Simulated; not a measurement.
# C2H7FSi, SMILES CC[SiH2]F: an atomisation energy

Computed with the DFT code, driven from Python.

`c2h7fsi.xyz`
```text
11

C    -0.67700    1.15220    0.26640
C    -0.18620   -0.17610    0.63720
Si    0.79490   -1.03490   -0.68510
F    -0.02640   -1.23840   -1.96560
H    -1.38470    1.12860   -0.63450
H    -1.30130    1.63610    1.08300
H     0.11100    1.89790    0.02000
H     0.47100   -0.04850    1.53230
H    -1.02110   -0.80180    0.95330
H     2.00670   -0.21190   -1.02560
H     1.27850   -2.36020   -0.16090
```

Notebook, run cell by cell (the value of a cell's last expression is shown):

```python
from collections import Counter

import dft as az
```

```python
def total_energy(molecule, charge=0, unpaired=0):
    calc = molecule.calculation().basis(gaussian='def2-SVP').functional('b3lyp')
    if charge:
        calc = calc.charge(charge)
    if unpaired:
        calc = calc.spin('collinear', total=unpaired)
    report = calc.run().report
    if report['published_state_doubts']:
        print('  doubts:', report['published_state_doubts'])
    return report['free_energy_ev']
```

```python
molecule = az.Crystal.molecule_from_extxyz('c2h7fsi.xyz')

unpaired = {'C': 2, 'Si': 2, 'F': 1, 'H': 1}
counts = Counter(site.symbol for site in molecule.cartesian_sites)
atom_energy = {s: total_energy(az.Crystal.molecule().atom(s, (0, 0, 0)), 0, unpaired[s]) for s in counts}
whole = total_energy(molecule, 0, 0)
for s, e in atom_energy.items():
    print(f'{s:2s} x{counts[s]}  {e:14.5f} eV')
print(f'C2H7FSi: {whole:.5f} eV')
split = sum(counts[s] * e for s, e in atom_energy.items()) - whole
print(f'atomisation energy (no zero-point term): {split:.3f} eV, {split / sum(counts.values()):.3f} eV an atom')
```

    C  x2     -1028.97301 eV
    Si x1     -7872.08217 eV
    F  x1     -2711.35544 eV
    H  x7       -13.63995 eV
    C2H7FSi: -12778.50477 eV
    atomisation energy (no zero-point term): 41.641 eV, 3.786 eV an atom

41.641 eV from the electronic energies, without the zero-point term.

Reading the output:
- Total energies depend on the basis set; only differences at equal settings carry meaning.
- The geometry is a force-field or estimated start, not a minimum of this method, and the basis set is short of its limit. All parts are taken at fixed geometry, without zero-point energy.
- b3lyp holds the VWN-RPA fit, as in Gaussian; the form of ORCA and Turbomole is b3lyp5.

Cost: 6 timed runs behind this took 0.04 to 3 s of wall time each (median 0.19 s), on one thread of Arm Neoverse V2. The hosts were shared, and the program was a development build.
